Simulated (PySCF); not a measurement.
# C₆CoN₆ (-2): ligand-field states, part 3 of 3

PySCF 2.14.0. Atoms count from 0.

## 8. Ligand-field states: state-averaged CASSCF (bond length × 1.09) in water

Job settings and geometry (Å):

```
{"job": {"kind": "lf", "basis": {"metal": "x2c-TZVPall", "ligand": "x2c-SVPall"}, "nevpt": true, "solvent": "water", "reuse": true}, "charge": -2, "metal": "Co", "open_shell": "d5"}
Co     0.000000     0.000000     0.000000
C      0.000000     0.000000     2.103700
N      0.000000     0.000000     3.268700
C      0.000000     0.000000    -2.103700
N      0.000000     0.000000    -3.268700
C      2.103700     0.000000     0.000000
N      3.268700     0.000000     0.000000
C     -2.103700     0.000000     0.000000
N     -3.268700     0.000000     0.000000
C      0.000000     2.103700     0.000000
N      0.000000     3.268700     0.000000
C     -0.000000    -2.103700     0.000000
N     -0.000000    -3.268700     0.000000
```

With the program's defaults for keys left out, this is: state-averaged CASSCF of the metal d shell, SC-NEVPT2 on the averaged canonical orbitals, state-interaction spin-orbit coupling.

The log of the run:

```text
basis functions 216, electrons 107, active (5e, 5o)
start from the orbitals of the previous structure
stage 1: DIIS on the effective Fock matrix, level shift 0.30
cycle   1  E = -1941.5258399644  dE = -1.942e+03  max|g| = 4.600e+00
cycle   2  E = -1944.5509371480  dE = -3.025e+00  max|g| = 4.121e-01
cycle   3  E = -1945.1806444110  dE = -6.297e-01  max|g| = 4.352e-01
cycle   4  E = -1944.7261952624  dE =  4.544e-01  max|g| = 2.433e-01
cycle   5  E = -1944.0188393057  dE =  7.074e-01  max|g| = 9.619e-01
cycle   6  E = -1944.6855699231  dE = -6.667e-01  max|g| = 5.497e-01
cycle   7  E = -1943.9339499858  dE =  7.516e-01  max|g| = 1.092e+00
cycle   8  E = -1944.7960337785  dE = -8.621e-01  max|g| = 5.050e-01
cycle   9  E = -1944.0800864318  dE =  7.159e-01  max|g| = 1.006e+00
cycle  10  E = -1944.7973334799  dE = -7.172e-01  max|g| = 5.206e-01
cycle  11  E = -1943.1649763701  dE =  1.632e+00  max|g| = 1.565e+00
cycle  12  E = -1942.4479901037  dE =  7.170e-01  max|g| = 1.618e+00
cycle  13  E = -1940.4588434666  dE =  1.989e+00  max|g| = 2.175e+00
cycle  14  E = -1940.3718611176  dE =  8.698e-02  max|g| = 2.274e+00
cycle  15  E = -1942.3130612742  dE = -1.941e+00  max|g| = 1.657e+00
stage 2: quasi-Newton rotations from the point of smallest gradient
cycle  17  E = -1944.7789480178  dE = -5.275e-02  max|g| = 3.047e-01
cycle  18  E = -1944.8906650323  dE = -1.117e-01  max|g| = 1.085e-01
cycle  20  E = -1945.0498282157  dE = -1.592e-01  max|g| = 2.530e-01
cycle  21  E = -1945.2181068277  dE = -1.683e-01  max|g| = 2.445e-01
cycle  23  E = -1945.3316395932  dE = -1.135e-01  max|g| = 1.099e-01
cycle  24  E = -1945.3691903962  dE = -3.755e-02  max|g| = 9.690e-02
cycle  26  E = -1945.3863069294  dE = -1.712e-02  max|g| = 1.595e-02
cycle  27  E = -1945.3866176926  dE = -3.108e-04  max|g| = 1.839e-02
cycle  28  E = -1945.3869105710  dE = -2.929e-04  max|g| = 6.046e-03
cycle  30  E = -1945.3869418813  dE = -3.131e-05  max|g| = 3.163e-03
cycle  31  E = -1945.3869510937  dE = -9.212e-06  max|g| = 4.861e-04
cycle  32  E = -1945.3869514325  dE = -3.388e-07  max|g| = 1.514e-04
cycle  33  E = -1945.3869515175  dE = -8.502e-08  max|g| = 1.781e-05
cycle  34  E = -1945.3869515200  dE = -2.457e-09  max|g| = 1.337e-05
cycle  35  E = -1945.3869515204  dE = -4.118e-10  max|g| = 2.227e-06
converged average energy = -1945.3869515204

 mult deg   label        CASSCF/cm-1   NEVPT2/cm-1
   2   3   2T2g                0.0           0.0
   2   3   2T2g            11958.8       22533.9
   4   3   4T1g           -14039.4       25357.7
   4   3   4T2g            -7922.8       31417.7
   2   3   2T1g            -3930.4       35422.2
   2   3   2T2g             3414.3       39979.0
   2   1   2A2g             1771.1       40707.1
   2   2   2Eg              6395.2       46964.5
   6   1   6A1g           -25478.1       50640.4
   2   3   2T1g             9879.0       51271.6
   2   1   2A1g            15817.1       58954.3
   4   1   4A1g            -4507.8       67017.3
   4   2   4Eg             -2588.1       67038.9
   4   1   4A2g             8923.1       73180.4
   2   1   2A1g             6360.4       75783.0
   2   2   2Eg             14748.1       76789.4
   4   3   4T2g             8210.3       79250.1
   4   2   4Eg              8496.0       80106.8
   2   3   2T2g            16285.2       84395.5
   2   2   2Eg             20276.6       85111.0
   2   1   2A1g            26424.9       85423.8
   2   2   2Eg             44963.0       87056.1
   2   3   2T2g            22361.1       87641.5
   2   3   2T1g            23214.1       89302.9
   2   1   2A2g            23372.1       89303.2
   2   3   2T1g            22468.1       89612.4
   2   2   2Eg             31520.2       92571.2
   4   3   4T1g            24015.0       93102.5
   2   3   2T1g            37182.3      101049.3
   2   3   2T2g            38714.7      102515.0
   2   3   2T1g            47976.4      109666.3
   2   3   2T2g            55136.4      111575.3
   4   3   4T1g            43765.0      114774.5
   4   3   4T2g            49940.3      116610.5
   2   3   2T1g            55095.5      118593.3
   2   3   2T2g            63635.4      121244.6
   2   3   2T2g            68380.2      127211.7
   2   1   2A2g            59286.9      128700.8
   2   2   2Eg             65666.7      130496.9
   2   3   2T1g            77322.4      131802.2
   2   1   2A1g            75988.8      132338.7
   2   2   2Eg             98731.9      143465.5
   2   3   2T2g           122097.7      442549.6

spin-orbit levels / cm-1
      0.00  x2  2T2g 1.00
    550.72  x4  2T2g 1.00
  22851.23  x4  2T2g 0.99
  22953.08  x2  2T2g 0.99
  25607.67  x4  4T1g 0.99
  25650.04  x2  4T1g 0.99
  25796.11  x4  4T1g 1.00
  25904.80  x2  4T1g 1.00
  31740.89  x2  4T2g 1.00
  31756.73  x4  4T2g 1.00
  31826.73  x4  4T2g 0.99
  31872.93  x2  4T2g 1.00
  35677.90  x4  2T1g 1.00
  36029.31  x2  2T1g 1.00
  40155.93  x2  2T2g 1.00
  40508.49  x4  2T2g 1.00
  41102.29  x2  2A2g 1.00
  47354.64  x4  2Eg 1.00
  51035.70  x6  6A1g 1.00
```

It took 37 s on 1 thread of Arm Neoverse V1, shared host; peak memory 0.61 GiB.

Warnings kept with the result: an active orbital is not mainly the metal shell.

An active orbital is only 63 % metal, under the run's own bar for a metal shell, so levels, ζ, ground spin and magnetism of this run may not be those of the metal's shell and are not read here.

## 9. Results

What follows sums up all 3 parts.

```
           quantity                          value
ligand-field states  no level gives a usable value
```

What this shows: Steps 2, 3, 4, 5, 6, 7, 8 are set aside: its active space failed the test for the metal's shell.
